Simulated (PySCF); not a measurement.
# MnF₆ (-2): ligand-field states

Wanted: ligand-field states for MnF₆ (-2).

Computed with PySCF 2.14.0 and routines of our own; the level stands in each step. Atoms count from 0.

## Step 1: The starting structure

7 atoms, charge -2, states of the metal's open shell are computed; geometry from: model geometry, bond lengths from ionic radii.

## Step 2: Ligand-field states: state-averaged CASSCF in water

The job: settings as JSON, then the geometry in Å.

```
{"job": {"kind": "lf", "basis": {"metal": "x2c-TZVPall", "ligand": "x2c-SVPall"}, "nevpt": true, "solvent": "water"}, "charge": -2, "metal": "Mn", "open_shell": "d3"}
Mn     0.000000     0.000000     0.000000
F      1.294005    -0.747094     1.056551
F      0.000000     1.494189     1.056551
F     -1.294005    -0.747094     1.056551
F      1.294005     0.747094    -1.056551
F     -1.294005     0.747094    -1.056551
F     -0.000000    -1.494189    -1.056551
```

With the program's defaults for keys left out, this is: state-averaged CASSCF of the metal d shell, SC-NEVPT2 on the averaged canonical orbitals, state-interaction spin-orbit coupling.

Launch:

```console
> OMP_NUM_THREADS=1 python lf_run.py task.json out
```

The driver reads the jobs from task.json and runs them one after another.

The program printed:

```text
basis functions 132, electrons 81, active (3e, 5o)
stage 1: DIIS on the effective Fock matrix, level shift 0.30
cycle   1  E = -1749.4279520298  dE = -1.749e+03  max|g| = 3.008e+00
cycle   2  E = -1752.9549754957  dE = -3.527e+00  max|g| = 1.198e+00
cycle   3  E = -1754.0139539916  dE = -1.059e+00  max|g| = 4.690e-01
cycle   4  E = -1754.1339204905  dE = -1.200e-01  max|g| = 1.658e-01
cycle   5  E = -1754.1602704575  dE = -2.635e-02  max|g| = 6.856e-02
cycle   6  E = -1754.1635870694  dE = -3.317e-03  max|g| = 2.156e-02
cycle   7  E = -1754.1639432764  dE = -3.562e-04  max|g| = 2.222e-02
cycle   8  E = -1754.1640153238  dE = -7.205e-05  max|g| = 2.094e-02
cycle   9  E = -1754.1638936193  dE =  1.217e-04  max|g| = 2.414e-02
cycle  10  E = -1754.1634976841  dE =  3.959e-04  max|g| = 3.115e-02
cycle  11  E = -1754.1612176057  dE =  2.280e-03  max|g| = 4.628e-02
cycle  12  E = -1754.1398956368  dE =  2.132e-02  max|g| = 1.566e-01
cycle  13  E = -1753.9310168097  dE =  2.089e-01  max|g| = 6.043e-01
cycle  14  E = -1753.1312066990  dE =  7.998e-01  max|g| = 1.270e+00
cycle  15  E = -1752.2400123518  dE =  8.912e-01  max|g| = 1.456e+00
stage 2: quasi-Newton rotations from the point of smallest gradient
cycle  17  E = -1754.1640587463  dE = -4.342e-05  max|g| = 2.254e-02
cycle  18  E = -1754.1644232457  dE = -3.645e-04  max|g| = 1.896e-03
cycle  19  E = -1754.1644313046  dE = -8.059e-06  max|g| = 6.793e-04
cycle  20  E = -1754.1644330251  dE = -1.721e-06  max|g| = 2.616e-04
cycle  21  E = -1754.1644331089  dE = -8.380e-08  max|g| = 1.005e-04
cycle  22  E = -1754.1644331190  dE = -1.016e-08  max|g| = 1.536e-05
cycle  23  E = -1754.1644331194  dE = -3.347e-10  max|g| = 6.305e-06
converged average energy = -1754.1644331194

 mult deg   label        CASSCF/cm-1   NEVPT2/cm-1
   4   1   4A2g                0.0           0.0
   2   2   2Eg             20884.3       19367.8
   2   3   2T1g            21990.5       20396.7
   4   3   4T2g            20014.5       25960.4
   2   3   2T2g            30813.1       29363.4
   4   3   4T1g            29829.2       35175.3
   2   1   2A1g            36944.9       41487.6
   2   3   2T2g            39106.9       43312.5
   2   3   2T1g            40827.6       44913.0
   2   2   2Eg             43468.9       46680.5
   2   3   2T1g            46863.2       50218.5
   4   3   4T1g            46625.3       54404.8
   2   3   2T2g            55581.2       57295.9
   2   1   2A2g            58499.9       58274.7
   2   3   2T2g            62456.1       67417.2
   2   3   2T1g            59629.8       68822.6
   2   2   2Eg             69059.0       72471.7
   2   3   2T1g            70471.6       75185.0
   2   3   2T2g            91425.9       90763.1
   2   2   2Eg             91473.9       95465.2

spin-orbit levels / cm-1
      0.00  x4  4A2g 1.00
  19339.37  x2  2Eg 0.99
  19339.51  x2  2Eg 0.99
  20341.71  x2  2T1g 0.99
  20341.96  x2  2T1g 0.99
  20473.71  x2  2T1g 1.00
  25811.17  x2  4T2g 1.00
  25895.58  x2  4T2g 0.99
  25895.83  x2  4T2g 0.99
  26073.49  x2  4T2g 0.99
  26073.53  x2  4T2g 0.99
  26073.86  x2  4T2g 1.00
  29325.84  x2  2T2g 0.99
  29326.11  x2  2T2g 0.99
  29483.39  x2  2T2g 0.99
  35119.36  x2  4T1g 1.00
  35121.47  x2  4T1g 1.00
  35125.71  x2  4T1g 0.99
  35262.84  x2  4T1g 1.00
  35264.81  x2  4T1g 1.00
  35316.69  x2  4T1g 1.00
  41519.16  x2  2A1g 0.99
  43274.77  x2  2T2g 1.00
  43341.89  x2  2T2g 1.00
  43342.27  x2  2T2g 1.00
  44694.92  x2  2T1g 1.00
  45031.45  x2  2T1g 1.00
  45031.99  x2  2T1g 1.00
  46696.69  x2  2Eg 0.99
```

It took 9.8 s on 1 thread of Arm Neoverse V1, shared host; peak memory 0.32 GiB.

Warnings kept with the result: strongly covalent, metal-shell active space is small for this complex.

In short:

```
             quantity     value
spin-orbit constant ζ  348 cm⁻¹
```

Powder susceptibility:

```
T (K)  χT (cm³ K/mol)  μ(eff)
    2           1.828    3.82
    5           1.828    3.82
   10           1.829    3.82
   20           1.829    3.83
   30           1.830    3.83
   50           1.831    3.83
   75           1.832    3.83
  100           1.833    3.83
  150           1.835    3.83
  200           1.838    3.83
  250           1.840    3.84
  300           1.843    3.84
```

## Step 3: Ligand-field states: state-averaged CASSCF (polar angle and twist at [50, 60]°) in water

The job: settings as JSON, then the geometry in Å.

```
{"job": {"kind": "lf", "basis": {"metal": "x2c-TZVPall", "ligand": "x2c-SVPall"}, "nevpt": true, "solvent": "water", "reuse": true}, "charge": -2, "metal": "Mn", "open_shell": "d3"}
Mn     0.000000     0.000000     0.000000
F      1.214048    -0.700931     1.176301
F      0.000000     1.401861     1.176301
F     -1.214048    -0.700931     1.176301
F      1.214048     0.700931    -1.176301
F     -1.214048     0.700931    -1.176301
F     -0.000000    -1.401861    -1.176301
```

Level: state-averaged CASSCF of the metal d shell, SC-NEVPT2 on the averaged canonical orbitals, state-interaction spin-orbit coupling.

The program printed:

```text
basis functions 132, electrons 81, active (3e, 5o)
start from the orbitals of the previous structure
stage 1: DIIS on the effective Fock matrix, level shift 0.30
cycle   1  E = -1753.2188484727  dE = -1.753e+03  max|g| = 1.405e+00
cycle   2  E = -1754.0832635878  dE = -8.644e-01  max|g| = 3.477e-01
cycle   3  E = -1754.1027891429  dE = -1.953e-02  max|g| = 1.691e-01
cycle   4  E = -1754.1274188983  dE = -2.463e-02  max|g| = 8.920e-02
cycle   5  E = -1754.0984280119  dE =  2.899e-02  max|g| = 1.865e-01
cycle   6  E = -1753.9512372243  dE =  1.472e-01  max|g| = 4.724e-01
cycle   7  E = -1753.4699730877  dE =  4.813e-01  max|g| = 1.005e+00
cycle   8  E = -1752.7558080993  dE =  7.142e-01  max|g| = 1.151e+00
cycle   9  E = -1751.9634427413  dE =  7.924e-01  max|g| = 1.493e+00
cycle  10  E = -1751.4800912265  dE =  4.834e-01  max|g| = 1.649e+00
cycle  11  E = -1751.3139799605  dE =  1.661e-01  max|g| = 1.803e+00
cycle  12  E = -1751.2674361630  dE =  4.654e-02  max|g| = 1.981e+00
cycle  13  E = -1751.2636517606  dE =  3.784e-03  max|g| = 1.742e+00
cycle  14  E = -1751.2230585887  dE =  4.059e-02  max|g| = 1.943e+00
cycle  15  E = -1750.7582542259  dE =  4.648e-01  max|g| = 2.030e+00
stage 2: quasi-Newton rotations from the point of smallest gradient
cycle  17  E = -1754.1386833919  dE = -1.126e-02  max|g| = 8.638e-02
cycle  18  E = -1754.1460711239  dE = -7.388e-03  max|g| = 2.591e-02
cycle  19  E = -1754.1463943782  dE = -3.233e-04  max|g| = 4.613e-03
cycle  20  E = -1754.1464211349  dE = -2.676e-05  max|g| = 1.160e-03
cycle  21  E = -1754.1464233164  dE = -2.181e-06  max|g| = 3.765e-04
cycle  22  E = -1754.1464235776  dE = -2.612e-07  max|g| = 9.052e-05
cycle  23  E = -1754.1464235916  dE = -1.399e-08  max|g| = 2.862e-05
cycle  24  E = -1754.1464235922  dE = -5.230e-10  max|g| = 3.707e-06
converged average energy = -1754.1464235922

 mult deg   label        CASSCF/cm-1   NEVPT2/cm-1
   4   1   4A2g                0.0           0.0
   2   2   2Eg             20711.3       19244.8
   2   2   2Eg             21842.8       20263.7
   2   1   2A2g            22477.0       20759.8
   4   2   4Eg             19803.3       25897.5
   4   1   4A1g            20519.0       26662.4
   2   1   2A1g            29440.4       27987.1
   2   2   2Eg             31493.6       30090.7
   4   1   4A2g            28528.6       34367.1
   4   2   4Eg             30551.5       35861.5
   2   1   2A1g            36928.5       41633.1
   2   2   2Eg             38756.5       43146.2
   2   1   2A1g            39890.9       44195.6
   2   1   2A2g            40169.2       44387.9
   2   2   2Eg             40802.8       44980.1
   2   2   2Eg             43668.8       47136.7
   2   1   2A2g            46244.2       50030.8
   2   2   2Eg             47142.6       50501.2
   4   2   4Eg             45297.2       53588.1
   2   2   2Eg             54900.2       56943.4
   4   1   4A2g            49659.6       57428.3
   2   1   2A1g            55846.4       57482.6
   2   1   2A2g            58019.1       59063.3
   2   1   2A1g            61419.9       67078.3
   2   2   2Eg             59114.1       68350.8
   2   2   2Eg             63257.7       68616.9
   2   1   2A2g            60967.2       69214.0
   2   2   2Eg             69414.1       73130.3
   2   2   2Eg             70376.2       75158.1
   2   1   2A2g            70987.7       75932.7
   2   2   2Eg             89750.0       90573.3
   2   1   2A1g            93195.8       92660.9
   2   2   2Eg             92855.3       95996.9

spin-orbit levels / cm-1
      0.00  x2  4A2g 1.00
      2.54  x2  4A2g 1.00
  19203.55  x2  2Eg 0.99
  19241.51  x2  2Eg 0.99
  20203.11  x2  2Eg 0.99
  20295.85  x2  2Eg 0.99
  20751.04  x2  2A2g 0.98
  25792.08  x2  4Eg 0.99
  25860.48  x2  4Eg 0.98
  25936.55  x2  4Eg 0.98
  26027.20  x2  4Eg 1.00
  26669.97  x2  4A1g 0.98
  26690.80  x2  4A1g 0.98
  28012.12  x2  2A1g 0.99
  30043.24  x2  2Eg 0.99
  30167.75  x2  2Eg 0.99
  34385.45  x2  4A2g 0.99
  34404.26  x2  4A2g 0.99
  35832.18  x2  4Eg 1.00
  35874.05  x2  4Eg 0.99
  35908.52  x2  4Eg 0.99
  35940.22  x2  4Eg 1.00
  41664.88  x2  2A1g 0.99
  43136.18  x2  2Eg 1.00
  43172.11  x2  2Eg 1.00
  44202.36  x2  2A1g 0.99
  44363.13  x2  2A2g 0.94 2Eg 0.06
  44888.95  x2  2Eg 0.94 2A2g 0.06
  45121.32  x2  2Eg 1.00
  47153.71  x2  2Eg 0.99
```

Run time: 7.5 s. Hardware: 1 thread of Arm Neoverse V1, shared host; peak memory 0.33 GiB.

Warnings kept with the result: strongly covalent, metal-shell active space is small for this complex.

Key values:

```
             quantity     value
spin-orbit constant ζ  348 cm⁻¹
```

Powder susceptibility:

```
T (K)  χT (cm³ K/mol)  μ(eff)
    2           1.674    3.66
   20           1.827    3.82
  100           1.833    3.83
  300           1.843    3.84
```

## Step 4: Ligand-field states: state-averaged CASSCF (polar angle and twist at [59, 60]°) in water

The job: settings as JSON, then the geometry in Å.

```
{"job": {"kind": "lf", "basis": {"metal": "x2c-TZVPall", "ligand": "x2c-SVPall"}, "nevpt": true, "solvent": "water", "reuse": true}, "charge": -2, "metal": "Mn", "open_shell": "d3"}
Mn     0.000000     0.000000     0.000000
F      1.358461    -0.784308     0.942520
F      0.000000     1.568616     0.942520
F     -1.358461    -0.784308     0.942520
F      1.358461     0.784308    -0.942520
F     -1.358461     0.784308    -0.942520
F     -0.000000    -1.568616    -0.942520
```

With the program's defaults for keys left out, this is: state-averaged CASSCF of the metal d shell, SC-NEVPT2 on the averaged canonical orbitals, state-interaction spin-orbit coupling.

The program printed:

```text
basis functions 132, electrons 81, active (3e, 5o)
start from the orbitals of the previous structure
stage 1: DIIS on the effective Fock matrix, level shift 0.30
cycle   1  E = -1751.4118865748  dE = -1.751e+03  max|g| = 2.202e+00
cycle   2  E = -1753.9417050322  dE = -2.530e+00  max|g| = 5.854e-01
cycle   3  E = -1753.8857004373  dE =  5.600e-02  max|g| = 7.229e-01
cycle   4  E = -1754.0193870824  dE = -1.337e-01  max|g| = 3.473e-01
cycle   5  E = -1754.1397819054  dE = -1.204e-01  max|g| = 6.053e-02
cycle   6  E = -1754.1347621731  dE =  5.020e-03  max|g| = 1.301e-01
cycle   7  E = -1754.1471254551  dE = -1.236e-02  max|g| = 3.781e-02
cycle   8  E = -1754.1463317793  dE =  7.937e-04  max|g| = 8.438e-02
cycle   9  E = -1754.1219003501  dE =  2.443e-02  max|g| = 2.374e-01
cycle  10  E = -1753.9881702767  dE =  1.337e-01  max|g| = 5.311e-01
cycle  11  E = -1753.3310132214  dE =  6.572e-01  max|g| = 1.264e+00
cycle  12  E = -1751.7515270647  dE =  1.579e+00  max|g| = 1.889e+00
cycle  13  E = -1750.3396886652  dE =  1.412e+00  max|g| = 2.341e+00
cycle  14  E = -1749.5191104043  dE =  8.206e-01  max|g| = 2.372e+00
cycle  15  E = -1749.1304376324  dE =  3.887e-01  max|g| = 2.510e+00
stage 2: quasi-Newton rotations from the point of smallest gradient
cycle  17  E = -1754.1495262935  dE = -2.401e-03  max|g| = 4.288e-02
cycle  18  E = -1754.1510304694  dE = -1.504e-03  max|g| = 1.341e-02
cycle  19  E = -1754.1511147915  dE = -8.432e-05  max|g| = 3.085e-03
cycle  20  E = -1754.1511240442  dE = -9.253e-06  max|g| = 4.678e-04
cycle  21  E = -1754.1511245673  dE = -5.230e-07  max|g| = 1.827e-04
cycle  22  E = -1754.1511246315  dE = -6.419e-08  max|g| = 6.385e-05
cycle  23  E = -1754.1511246379  dE = -6.391e-09  max|g| = 1.231e-05
cycle  24  E = -1754.1511246382  dE = -3.565e-10  max|g| = 5.883e-06
converged average energy = -1754.1511246382

 mult deg   label        CASSCF/cm-1   NEVPT2/cm-1
   4   1   4A2g                0.0           0.0
   2   2   2Eg             20791.3       19297.7
   2   1   2A2g            21464.3       19967.4
   2   2   2Eg             22263.5       20611.8
   4   1   4A1g            19720.7       25769.4
   4   2   4Eg             20185.6       26272.5
   2   2   2Eg             30137.4       28706.3
   2   1   2A1g            32065.7       30642.6
   4   2   4Eg             29108.4       34775.5
   4   1   4A2g            31311.3       36250.1
   2   1   2A1g            36931.7       41595.1
   2   1   2A1g            38466.7       42891.6
   2   2   2Eg             39457.2       43739.2
   2   2   2Eg             40383.9       44537.4
   2   1   2A2g            41282.4       45509.7
   2   2   2Eg             43531.9       46918.3
   2   2   2Eg             46551.4       50112.4
   2   1   2A2g            47353.2       50663.5
   4   1   4A2g            44033.0       52561.4
   4   2   4Eg             48059.5       55892.5
   2   2   2Eg             55316.5       57046.3
   2   1   2A1g            55281.5       57193.2
   2   1   2A2g            57262.9       61057.4
   2   1   2A2g            59987.9       65568.7
   2   2   2Eg             62421.5       68270.5
   2   1   2A1g            63620.4       68501.0
   2   2   2Eg             59744.0       68676.4
   2   2   2Eg             69269.6       72578.3
   2   2   2Eg             70417.4       75533.3
   2   1   2A2g            70628.5       75574.9
   2   1   2A1g            89849.1       89467.6
   2   2   2Eg             90388.8       92263.4
   2   2   2Eg             93789.4       95629.1

spin-orbit levels / cm-1
      0.00  x2  4A2g 1.00
      2.23  x2  4A2g 1.00
  19254.27  x2  2Eg 0.99
  19292.56  x2  2Eg 0.99
  19952.99  x2  2A2g 0.98
  20573.37  x2  2Eg 0.99
  20630.48  x2  2Eg 0.98
  25749.42  x2  4A1g 0.93 4Eg 0.07
  25765.68  x2  4A1g 0.96
  26203.54  x2  4Eg 0.99
  26280.51  x2  4Eg 0.94 4A1g 0.06
  26324.18  x2  4Eg 0.96
  26367.38  x2  4Eg 1.00
  28672.47  x2  2Eg 0.99
  28780.21  x2  2Eg 0.99
  30655.97  x2  2A1g 0.99
  34711.13  x2  4Eg 1.00
  34773.61  x2  4Eg 0.99
  34835.22  x2  4Eg 0.99
  34896.75  x2  4Eg 1.00
  36272.19  x2  4A2g 0.99
  36277.72  x2  4A2g 1.00
  41626.23  x2  2A1g 0.99
  42897.91  x2  2A1g 1.00
  43725.23  x2  2Eg 1.00
  43768.28  x2  2Eg 1.00
  44442.02  x2  2Eg 0.97
  44620.20  x2  2Eg 1.00
  45547.21  x2  2A2g 0.97
  46909.86  x2  2Eg 0.99
```

Run time: 7.6 s. Hardware: 1 thread of Arm Neoverse V1, shared host; peak memory 0.33 GiB.

Warnings kept with the result: strongly covalent, metal-shell active space is small for this complex.

Key values:

```
             quantity     value
spin-orbit constant ζ  348 cm⁻¹
```

Powder susceptibility:

```
T (K)  χT (cm³ K/mol)  μ(eff)
    2           1.703    3.69
   20           1.828    3.82
  100           1.833    3.83
  300           1.843    3.84
```

## Step 5: Ligand-field states: state-averaged CASSCF (polar angle and twist at [54.7356, 45]°) in water

The job: settings as JSON, then the geometry in Å.

```
{"job": {"kind": "lf", "basis": {"metal": "x2c-TZVPall", "ligand": "x2c-SVPall"}, "nevpt": true, "solvent": "water", "reuse": true}, "charge": -2, "metal": "Mn", "open_shell": "d3"}
Mn     0.000000     0.000000     0.000000
F      1.380450    -0.571801     1.056551
F     -0.195031     1.481406     1.056551
F     -1.185419    -0.909604     1.056551
F      1.380450     0.571801    -1.056551
F     -1.185419     0.909604    -1.056551
F     -0.195031    -1.481406    -1.056551
```

Level: state-averaged CASSCF of the metal d shell, SC-NEVPT2 on the averaged canonical orbitals, state-interaction spin-orbit coupling.

The program printed:

```text
basis functions 132, electrons 81, active (3e, 5o)
start from the orbitals of the previous structure
stage 1: DIIS on the effective Fock matrix, level shift 0.30
cycle   1  E = -1751.9384749838  dE = -1.752e+03  max|g| = 1.652e+00
cycle   2  E = -1753.9859285575  dE = -2.047e+00  max|g| = 3.678e-01
cycle   3  E = -1754.1049185502  dE = -1.190e-01  max|g| = 9.744e-02
cycle   4  E = -1754.0728360774  dE =  3.208e-02  max|g| = 2.345e-01
cycle   5  E = -1753.9182234112  dE =  1.546e-01  max|g| = 4.211e-01
cycle   6  E = -1753.6004760657  dE =  3.177e-01  max|g| = 5.527e-01
cycle   7  E = -1753.4680681798  dE =  1.324e-01  max|g| = 8.396e-01
cycle   8  E = -1753.2394732365  dE =  2.286e-01  max|g| = 1.166e+00
cycle   9  E = -1752.8776973817  dE =  3.618e-01  max|g| = 1.424e+00
cycle  10  E = -1752.4457422762  dE =  4.320e-01  max|g| = 1.273e+00
cycle  11  E = -1751.9804984645  dE =  4.652e-01  max|g| = 1.378e+00
cycle  12  E = -1751.5046456097  dE =  4.759e-01  max|g| = 1.604e+00
cycle  13  E = -1750.7492256748  dE =  7.554e-01  max|g| = 1.572e+00
cycle  14  E = -1748.8073584389  dE =  1.942e+00  max|g| = 2.454e+00
cycle  15  E = -1748.6649059053  dE =  1.425e-01  max|g| = 2.523e+00
stage 2: quasi-Newton rotations from the point of smallest gradient
cycle  17  E = -1754.1484610268  dE = -4.354e-02  max|g| = 3.917e-02
cycle  18  E = -1754.1541530368  dE = -5.692e-03  max|g| = 3.096e-02
cycle  19  E = -1754.1547405714  dE = -5.875e-04  max|g| = 2.184e-02
cycle  20  E = -1754.1551998744  dE = -4.593e-04  max|g| = 1.535e-03
cycle  21  E = -1754.1552077906  dE = -7.916e-06  max|g| = 6.144e-04
cycle  22  E = -1754.1552091360  dE = -1.345e-06  max|g| = 1.606e-04
cycle  23  E = -1754.1552092193  dE = -8.333e-08  max|g| = 5.918e-05
cycle  24  E = -1754.1552092276  dE = -8.260e-09  max|g| = 2.604e-05
cycle  25  E = -1754.1552092284  dE = -7.847e-10  max|g| = 4.113e-06
converged average energy = -1754.1552092284

 mult deg   label        CASSCF/cm-1   NEVPT2/cm-1
   4   1   4A2                 0.0           0.0
   2   2   2E              20692.3       19146.4
   2   2   2E              21777.5       20155.3
   2   1   2A2             22009.2       20433.0
   4   1   4A1             18972.0       24634.6
   4   2   4E              19276.4       25082.0
   2   1   2A1             30068.0       28613.1
   2   2   2E              30704.3       29389.4
   4   1   4A2             27997.8       33259.3
   4   2   4E              29212.4       34535.7
   2   1   2A1             36084.3       40410.3
   2   1   2A1             38198.1       42104.4
   2   2   2E              38219.8       42195.2
   2   2   2E              39948.0       43762.3
   2   1   2A2             39974.2       43886.9
   2   2   2E              42605.3       45645.9
   2   1   2A2             45585.8       48691.9
   2   2   2E              46067.3       49301.8
   4   1   4A2             45176.4       52253.7
   4   2   4E              44983.3       52418.9
   2   2   2E              54356.2       56190.4
   2   1   2A1             54600.3       56648.8
   2   1   2A2             57411.6       59430.7
   2   1   2A2             57912.3       64210.8
   2   1   2A1             60934.1       65203.9
   2   2   2E              61010.4       65245.0
   2   2   2E              58065.4       66882.0
   2   2   2E              67448.1       71135.4
   2   2   2E              68769.4       73050.1
   2   1   2A2             68893.7       73225.3
   2   1   2A1             89716.1       88549.2
   2   2   2E              89978.3       90276.0
   2   2   2E              89230.8       90987.4

spin-orbit levels / cm-1
      0.00  x2  4A2 1.00
      0.56  x2  4A2 1.00
  19101.57  x2  2E 0.99
  19128.03  x2  2E 0.99
  20081.23  x2  2E 0.99
  20194.46  x2  2E 0.94 2A2 0.05
  20431.91  x2  2A2 0.94 2E 0.05
  24620.46  x2  4A1 0.92 4E 0.07
  24634.09  x2  4A1 0.97
  24988.57  x2  4E 0.98
  25077.86  x2  4E 0.94 4A1 0.05
  25143.35  x2  4E 0.97
  25213.24  x2  4E 0.99
  28616.34  x2  2A1 0.98
  29373.81  x2  2E 0.99
  29431.56  x2  2E 0.98
  33281.87  x2  4A2 0.99
  33291.50  x2  4A2 0.99
  34470.25  x2  4E 0.99
  34539.64  x2  4E 0.99
  34599.28  x2  4E 0.99
  34652.64  x2  4E 1.00
  40442.81  x2  2A1 0.99
  42105.83  x2  2A1 0.90 2E 0.10
  42167.42  x2  2E 0.89 2A1 0.10
  42244.35  x2  2E 1.00
  43591.88  x2  2E 0.78 2A2 0.21
  43862.02  x2  2E 1.00
  43975.04  x2  2A2 0.78 2E 0.21
  45661.86  x2  2E 0.99
```

Wall time 7.5 s (1 thread of Arm Neoverse V1, shared host); peak memory 0.33 GiB.

Warnings kept with the result: strongly covalent, metal-shell active space is small for this complex.

Key values:

```
             quantity     value
spin-orbit constant ζ  347 cm⁻¹
```

Powder susceptibility:

```
T (K)  χT (cm³ K/mol)  μ(eff)
    2           1.816    3.81
   20           1.827    3.82
  100           1.831    3.83
  300           1.841    3.84
```

(Part 1 of 2 ends here.)
